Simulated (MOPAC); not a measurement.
# PM6-D3 run of AlBrF (SMILES [F][Al][Br])

Aim: the adiabatic ionisation energy of AlBrF at PM6-D3, from 2 runs. 

Program for the calculation: MOPAC 23.2.5.

14 further runs of the same task are left out: 1 that didn't finish, 13 set aside as unsound or not needed.

**1. The structure to begin with**

AlBrF: 3 atoms, total charge 0, spin state doublet. SMILES: `[F][Al][Br]`. All atoms were displaced at random from a relaxed shape. The run starts from this shape.

Bond lengths: F1–Al2 1.642 Å, Al2–Br3 2.279 Å. Angles: F1–Al2–Br3 118.1°.

**2. A geometry optimisation at PM6-D3**

albrf.mop

```
CYCLES=300 EF GNORM=0.01 UHF DOUBLET PRECISE DISP MULLIK PM6-D3 AUX(PRECISION=6) THREADS=1
AlBrF, PM6-D3

F -1.125252 1 1.004366 1 -0.513806 1
Al -0.473256 1 -0.484258 1 -0.278641 1
Br 1.541247 1 -0.617165 1 0.778169 1
```

Started as:

```console
$ mopac albrf.mop
```

albrf.out:

```text
MOPAC v23.2.5
PM6-D3 CALCULATION RESULTS

 *  PM6-D3     - CORRECT DISPERSION USING D3 METHOD
 *  DOUBLET    - SPIN STATE DEFINED AS A DOUBLET
 *  UHF        - UNRESTRICTED HARTREE-FOCK CALCULATION
 *  PRECISE    - TIGHTER CRITERIA TO BE USED
 *  EF         - USE EF ROUTINE FOR MINIMUM SEARCH
 *  THREADS=1  - MULTI-THREADING NOT USED
 *  CYCLES=    - DO A MAXIMUM OF 300 STEPS
 *  GNORM      - EXIT WHEN GRADIENT NORM DROPS BELOW 0.010
 *  AUX        - OUTPUT AUXILIARY INFORMATION
 *  DISP       - PRINT DISPERSION AND HYDROGEN BOND ENERGIES
 *  MULLIK     - THE MULLIKEN ANALYSIS TO BE PERFORMED
CYCLES=300 EF GNORM=0.01 UHF DOUBLET PRECISE DISP MULLIK PM6-D3 AUX(PRECISION=6) THREADS=1
 AlBrF, PM6-D3

   ATOM   CHEMICAL          X               Y               Z
  NUMBER   SYMBOL      (ANGSTROMS)     (ANGSTROMS)     (ANGSTROMS)

     1       F         -1.12525200  *   1.00436600  *  -0.51380600  *
     2      Al         -0.47325600  *  -0.48425800  *  -0.27864100  *
     3      Br          1.54124700  *  -0.61716500  *   0.77816900  *

          CARTESIAN COORDINATES

    NO.       ATOM           X           Y           Z

     1         F         -1.1253      1.0044     -0.5138
     2        Al         -0.4733     -0.4843     -0.2786
     3        Br          1.5412     -0.6172      0.7782

           Empirical Formula: F Al Br  =     3 atoms

      MOLECULAR POINT GROUP   :   Cs

 DOUBLET STATE CALCULATION

          UHF CALCULATION, NO. OF ALPHA ELECTRONS =    9
                           NO. OF BETA  ELECTRONS =    8

          Geometry optimization using EF

          DIAGONAL MATRIX USED AS START HESSIAN

 CYCLE:     1 TIME:   0.016 TIME LEFT:  2.00D  GRAD.:    22.750 HEAT: -92.53215
 CYCLE:     2 TIME:   0.000 TIME LEFT:  2.00D  GRAD.:    24.930 HEAT: -92.73165
 CYCLE:     3 TIME:   0.008 TIME LEFT:  2.00D  GRAD.:    15.557 HEAT: -92.80995
 CYCLE:     4 TIME:   0.008 TIME LEFT:  2.00D  GRAD.:     2.531 HEAT: -92.90419
 CYCLE:     5 TIME:   0.008 TIME LEFT:  2.00D  GRAD.:     2.213 HEAT: -92.91211
 CYCLE:     6 TIME:   0.000 TIME LEFT:  2.00D  GRAD.:     3.136 HEAT: -92.93557
 CYCLE:     7 TIME:   0.008 TIME LEFT:  2.00D  GRAD.:     1.953 HEAT: -92.94723
 CYCLE:     8 TIME:   0.008 TIME LEFT:  2.00D  GRAD.:     0.228 HEAT: -92.94902
 CYCLE:     9 TIME:   0.008 TIME LEFT:  2.00D  GRAD.:     0.073 HEAT: -92.94920
 CYCLE:    10 TIME:   0.000 TIME LEFT:  2.00D  GRAD.:     0.013 HEAT: -92.94920
 CYCLE:    11 TIME:   0.008 TIME LEFT:  2.00D  GRAD.:     0.004 HEAT: -92.94920

     GRADIENT =  0.00389 IS LESS THAN CUTOFF =  0.01000

 -------------------------------------------------------------------------------
 CYCLES=300 EF GNORM=0.01 UHF DOUBLET PRECISE DISP MULLIK PM6-D3 AUX(PRECISION=6) THREADS=1
 AlBrF, PM6-D3

     GEOMETRY OPTIMISED USING EIGENVECTOR FOLLOWING (EF).
     SCF FIELD WAS ACHIEVED

                              PM6-D3 CALCULATION

          FINAL HEAT OF FORMATION =        -92.94920 KCAL/MOL =    -388.89944 KJ/MOL

          TOTAL ENERGY            =     -17356.01878 KCAL/MOL = ELECTRONIC ENERGY + CORE-CORE REPULSION
          ENERGY OF ATOMS         =      17263.26984 KCAL/MOL
                              SUM =        -92.74894 KCAL/MOL
          DISPERSION ENERGY       =         -0.20025 KCAL/MOL
                              SUM =        -92.94920 KCAL/MOL = FINAL HEAT OF FORMATION

          TOTAL ENERGY            =       -752.62821 EV
          ELECTRONIC ENERGY       =      -1184.34193 EV
          CORE-CORE REPULSION     =        431.71372 EV
          COSMO AREA              =        103.60 SQUARE ANGSTROMS
          COSMO VOLUME            =         91.15 CUBIC ANGSTROMS

          GRADIENT NORM           =          0.00389          =       0.00225 PER ATOM
          IONIZATION POTENTIAL    =          8.629712 EV
          ALPHA SOMO LUMO (EV)    =         -8.630  0.302
          BETA  SOMO LUMO (EV)    =        -11.180 -1.530
          NO. OF ALPHA ELECTRONS  =          9
          NO. OF BETA  ELECTRONS  =          8
          MOLECULAR WEIGHT        =        125.8839         POINT GROUP:  Cs

          MOLECULAR DIMENSIONS (Angstroms)

            Atom       Atom       Distance
           Br     3    F     1     3.40400
           Al     2    F     1     0.91268
            F     1   Br     3     0.00000

          SCF CALCULATIONS        =         12

          WALL-CLOCK TIME         =      0.078 SECONDS
          COMPUTATION TIME        =      0.063 SECONDS

   ATOM   CHEMICAL          X               Y               Z
  NUMBER   SYMBOL      (ANGSTROMS)     (ANGSTROMS)     (ANGSTROMS)

     1       F         -1.15457051  *   0.99248322  *  -0.53020800  *
     2      Al         -0.44352236  *  -0.45322174  *  -0.26060319  *
     3      Br          1.53826490  *  -0.62940591  *   0.77568508  *

                             CARTESIAN COORDINATES

   1    F       -1.154570510     0.992483224    -0.530208000
   2   Al       -0.443522356    -0.453221740    -0.260603194
   3   Br        1.538264903    -0.629405914     0.775685083

           Empirical Formula: F Al Br  =     3 atoms

      MOLECULAR POINT GROUP   :   Cs

          ALPHA EIGENVALUES
 -39.53644 -27.67936 -16.22371 -15.14474 -14.96456 -14.14717 -11.39881 -11.33867
  -8.62971   0.30187   1.72915   3.34133  96.68001  96.79521  98.32195  98.60529
  99.48436 114.18701 115.05071 115.05675 116.09542 116.15302

           BETA EIGENVALUES
 -39.38952 -26.71932 -16.11487 -15.17113 -15.10786 -13.79554 -11.29994 -11.17985
  -1.53018   0.59756   2.12882   3.55463  98.64422 100.12736 100.41555 100.82174
 102.25213 114.94883 115.31632 115.33096 116.78466 117.06807

              NET ATOMIC CHARGES AND DIPOLE CONTRIBUTIONS

  ATOM NO.   TYPE          CHARGE      No. of ELECS.   s-Pop       p-Pop       d-Pop
    1          F          -0.373213        7.3732     1.96515     5.40806
    2         Al           0.621385        2.3786     1.21125     1.12948     0.03789
    3         Br          -0.248172        7.2482     1.98450     5.25989     0.00379
 DIPOLE           X         Y         Z       TOTAL
 POINT-CHG.    -1.088    -2.382    -0.752     2.724
 HYBRID         0.445     0.654     0.284     0.841
 SUM           -0.642    -1.728    -0.468     1.902

          ATOMIC ORBITAL ELECTRON POPULATIONS

     Atom    s        px        py        pz      x^2-y^2     xz        z^2       yz        xy
    1  F   1.96515   1.87281   1.60287   1.93238
    2 Al   1.21125   0.40333   0.52572   0.20043   0.01048   0.00626   0.00518   0.00529   0.01068
    3 Br   1.98450   1.49693   1.95176   1.81120   0.00144   0.00165   0.00022   0.00010   0.00038

                    (SZ)    =    0.500000
                    (S**2)  =    0.756569

          ATOMIC ORBITAL SPIN POPULATIONS

    Atom   Total    s     px     py     pz   x^2-y^2  xz     z^2    yz     xy
         Atomic
    1  F  0.0715  0.001  0.001  0.070  0.000
    2 Al  0.7232  0.416  0.051  0.233  0.025 -0.001 -0.000 -0.000 -0.000 -0.000
    3 Br  0.2053  0.000  0.147  0.010  0.047  0.000  0.000 -0.000  0.000  0.000

           MULLIKEN POPULATION ANALYSIS

        MULLIKEN POPULATIONS AND CHARGES

      NO.  ATOM   POPULATION      CHARGE
        1    F     7.453872     -0.453872
        2   Al     2.133534      0.866466
        3   Br     7.412593     -0.412593

          Chemical-Potential Equalization

          Energy                    =                  NaN   kcal/mol
          Pot(1)                    =                  NaN   eV
          Dipole correction(1)      =                  NaN   au

 *                    *
 * JOB ENDED NORMALLY *
 *                    *

 TOTAL JOB TIME:             0.09 SECONDS

 == MOPAC DONE ==
```

Run time: 0.12 s. Hardware: 1 thread of Arm Neoverse N1, shared host.

The path in brief:

```tsv
step	energy from the first frame kept (eV)	largest force (eV/Å)
0	0.0000	0.6776
1	-0.0087	0.7658
2	-0.0120	0.5137
3	-0.0161	0.0809
4	-0.0165	0.0696
5	-0.0175	0.1073
6	-0.0180	0.0620
7	-0.0181	0.0080
8	-0.0181	0.0023
9	-0.0181	0.0004
10	-0.0181	0.0001
```

After the run. Bond lengths: F1–Al2 1.634 Å, Al2–Br3 2.243 Å. Angles: F1–Al2–Br3 122.0°.

**3. The singlet cation: a geometry optimisation at PM6-D3**

run.mop

```
PM6-D3 CHARGE=1 CYCLES=300 DISP GNORM=0.05 AUX(PRECISION=6) T=10M THREADS=1
AlBrF charge 1

F     -1.154571 +1     0.992483 +1    -0.530208 +1
Al    -0.443522 +1    -0.453222 +1    -0.260603 +1
Br     1.538265 +1    -0.629406 +1     0.775685 +1
```

Started as:

```console
$ mopac run.mop
```

run.out:

```text
MOPAC v23.2.5
PM6-D3 CALCULATION RESULTS

 *  PM6-D3     - CORRECT DISPERSION USING D3 METHOD
 *
 *
 *
 *                 CHARGE ON SYSTEM = +1
 *
 *
 *
 *  THREADS=1  - MULTI-THREADING NOT USED
 *  CYCLES=    - DO A MAXIMUM OF 300 STEPS
 *  GNORM      - EXIT WHEN GRADIENT NORM DROPS BELOW 0.050
 *  AUX        - OUTPUT AUXILIARY INFORMATION
 *  DISP       - PRINT DISPERSION AND HYDROGEN BOND ENERGIES
PM6-D3 CHARGE=1 CYCLES=300 DISP GNORM=0.05 AUX(PRECISION=6) T=10M THREADS=1
 AlBrF charge 1

   ATOM   CHEMICAL          X               Y               Z
  NUMBER   SYMBOL      (ANGSTROMS)     (ANGSTROMS)     (ANGSTROMS)

     1       F         -1.15457100  *   0.99248300  *  -0.53020800  *
     2      Al         -0.44352200  *  -0.45322200  *  -0.26060300  *
     3      Br          1.53826500  *  -0.62940600  *   0.77568500  *

          CARTESIAN COORDINATES

    NO.       ATOM           X           Y           Z

     1         F         -1.1546      0.9925     -0.5302
     2        Al         -0.4435     -0.4532     -0.2606
     3        Br          1.5383     -0.6294      0.7757

           Empirical Formula: F Al Br  =     3 atoms

      MOLECULAR POINT GROUP   :   Cs

      RHF CALCULATION, NO. OF DOUBLY OCCUPIED LEVELS = 8

          Geometry optimization using EF

          DIAGONAL MATRIX USED AS START HESSIAN

 CYCLE:     1 TIME:   0.016 TIME LEFT: 10.00M  GRAD.:   130.207 HEAT:  98.24387
 CYCLE:     2 TIME:   0.000 TIME LEFT: 10.00M  GRAD.:   215.081 HEAT:  93.07992
 CYCLE:     3 TIME:   0.008 TIME LEFT: 10.00M  GRAD.:    70.185 HEAT:  85.68956
 CYCLE:     4 TIME:   0.000 TIME LEFT: 10.00M  GRAD.:    41.335 HEAT:  82.78648
 CYCLE:     5 TIME:   0.008 TIME LEFT: 10.00M  GRAD.:    38.679 HEAT:  78.82938
 CYCLE:     6 TIME:   0.000 TIME LEFT: 10.00M  GRAD.:    42.514 HEAT:  74.74203
 CYCLE:     7 TIME:   0.008 TIME LEFT: 10.00M  GRAD.:    55.322 HEAT:  72.73289
 CYCLE:     8 TIME:   0.000 TIME LEFT: 10.00M  GRAD.:    11.672 HEAT:  71.60759
 CYCLE:     9 TIME:   0.008 TIME LEFT: 10.00M  GRAD.:     2.003 HEAT:  71.30808
 CYCLE:    10 TIME:   0.000 TIME LEFT: 10.00M  GRAD.:     0.641 HEAT:  71.30698
 CYCLE:    11 TIME:   0.008 TIME LEFT: 10.00M  GRAD.:     0.074 HEAT:  71.30665
 CYCLE:    12 TIME:   0.000 TIME LEFT: 10.00M  GRAD.:     0.030 HEAT:  71.30665

     GRADIENT =  0.03000 IS LESS THAN CUTOFF =  0.05000

 -------------------------------------------------------------------------------
 PM6-D3 CHARGE=1 CYCLES=300 DISP GNORM=0.05 AUX(PRECISION=6) T=10M THREADS=1
 AlBrF charge 1

     GEOMETRY OPTIMISED USING EIGENVECTOR FOLLOWING (EF).
     SCF FIELD WAS ACHIEVED

                              PM6-D3 CALCULATION

          FINAL HEAT OF FORMATION =         71.30665 KCAL/MOL =     298.34701 KJ/MOL

          TOTAL ENERGY            =     -17191.83223 KCAL/MOL = ELECTRONIC ENERGY + CORE-CORE REPULSION
          ENERGY OF ATOMS         =      17263.26984 KCAL/MOL
                              SUM =         71.43760 KCAL/MOL
          DISPERSION ENERGY       =         -0.13095 KCAL/MOL
                              SUM =         71.30665 KCAL/MOL = FINAL HEAT OF FORMATION

          TOTAL ENERGY            =       -745.50841 EV
          ELECTRONIC ENERGY       =      -1176.35860 EV
          CORE-CORE REPULSION     =        430.85019 EV
          COSMO AREA              =        101.45 SQUARE ANGSTROMS
          COSMO VOLUME            =         88.84 CUBIC ANGSTROMS

          GRADIENT NORM           =          0.03000          =       0.01732 PER ATOM
          IONIZATION POTENTIAL    =         17.114959 EV
          HOMO LUMO ENERGIES (EV) =        -17.115 -5.459
          NO. OF FILLED LEVELS    =          8
          MOLECULAR WEIGHT        =        125.8839         POINT GROUP:  C*v

          MOLECULAR DIMENSIONS (Angstroms)

            Atom       Atom       Distance
           Br     3    F     1     3.66557
           Al     2    F     1     0.00029
            F     1   Br     3     0.00000

          SCF CALCULATIONS        =         14

          WALL-CLOCK TIME         =      0.070 SECONDS
          COMPUTATION TIME        =      0.049 SECONDS

   ATOM   CHEMICAL          X               Y               Z
  NUMBER   SYMBOL      (ANGSTROMS)     (ANGSTROMS)     (ANGSTROMS)

     1       F         -1.46133199  *   0.71463095  *  -0.71317270  *
     2      Al         -0.18025818  *   0.06806545  *  -0.08267210  *
     3      Br          1.53486331  *  -0.79684095  *   0.76150553  *

                             CARTESIAN COORDINATES

   1    F       -1.461331993     0.714630950    -0.713172697
   2   Al       -0.180258182     0.068065446    -0.082672097
   3   Br        1.534863314    -0.796840948     0.761505528

           Empirical Formula: F Al Br  =     3 atoms

      MOLECULAR POINT GROUP   :   C*v

                  EIGENVALUES
 -46.53556 -31.73655 -22.21523 -21.32639 -21.32639 -20.37987 -17.11496 -17.11496
  -5.45918  -4.76141  -4.76141  -1.29607  75.94909  75.94909  76.31619  76.31619
  78.41421 106.36402 107.08187 107.08187 107.46782 107.46782

              NET ATOMIC CHARGES AND DIPOLE CONTRIBUTIONS

  ATOM NO.   TYPE          CHARGE      No. of ELECS.   s-Pop       p-Pop       d-Pop
    1          F          -0.239082        7.2391     1.95831     5.28077
    2         Al           1.177696        1.8223     0.84992     0.91287     0.05951
    3         Br           0.061386        6.9386     1.97254     4.96126     0.00481
 DIPOLE           X         Y         Z       TOTAL
 POINT-CHG.    -2.324     1.171    -1.144     2.842
 HYBRID         0.223    -0.113     0.110     0.273
 SUM           -2.101     1.058    -1.034     2.569

          ATOMIC ORBITAL ELECTRON POPULATIONS

     Atom    s        px        py        pz      x^2-y^2     xz        z^2       yz        xy
    1  F   1.95831   1.58938   1.84355   1.84784
    2 Al   0.84992   0.44687   0.23475   0.23125   0.01465   0.01518   0.00845   0.00584   0.01539
    3 Br   1.97254   1.41615   1.76972   1.77540   0.00102   0.00142   0.00047   0.00043   0.00147

 *                    *
 * JOB ENDED NORMALLY *
 *                    *

 TOTAL JOB TIME:             0.08 SECONDS

 == MOPAC DONE ==
```

It took 0.1 s on 1 thread of Arm Neoverse N1, shared host.

Steps, from the record of the run:

```tsv
step	energy from the first frame kept (eV)	largest force (eV/Å)
0	0.0000	4.0621
1	-0.2239	6.7606
2	-0.5444	2.3570
3	-0.6703	1.4428
4	-0.8419	1.3465
5	-1.0191	1.2901
6	-1.1063	1.8585
7	-1.1551	0.3564
8	-1.1680	0.0708
9	-1.1681	0.0201
10	-1.1681	0.0024
11	-1.1681	0.0010
```

After the run. Bond lengths: F1–Al2 1.567 Å, Al2–Br3 2.098 Å. Angles: F1–Al2–Br3 180.0°.

**4. Results**

Level: PM6-D3.

| quantity | value |
| --- | --- |
| run 1, PM6-D3: total energy at the end | -27.65858 Eh |
| run 1, PM6-D3: dipole moment | 1.90 D |
| run 1, PM6-D3: HOMO energy (over α and β) | -8.63 eV |
| run 1, PM6-D3: LUMO energy (over α and β) | -1.53 eV |
| run 1, PM6-D3: dispersion energy | -0.84 kJ/mol |
| run 1, PM6-D3: heat of formation | -92.9 kcal/mol |
| run 1, PM6-D3: ⟨S²⟩ | 0.757 |
| singlet cation: total energy at the end | -27.39693 Eh |
| singlet cation: HOMO energy | -17.11 eV |
| singlet cation: LUMO energy | -5.46 eV |
| singlet cation: HOMO–LUMO gap | 11.66 eV |
| singlet cation: dispersion energy | -0.55 kJ/mol |
| singlet cation: heat of formation | 71.3 kcal/mol |
| adiabatic ionisation energy (to the singlet cation, no zero-point term) | 7.123 eV |

In words: The adiabatic ionisation energy (to the singlet cation, no zero-point term) is 7.12 eV (687 kJ/mol). The optimisation (run 1, PM6-D3) took 10 steps and changed the energy by -0.018 eV. Mulliken charges (run 1, PM6-D3) run from -0.45 on F1 to +0.87 on Al2. The optimisation (singlet cation) took 11 steps and changed the energy by -1.168 eV.
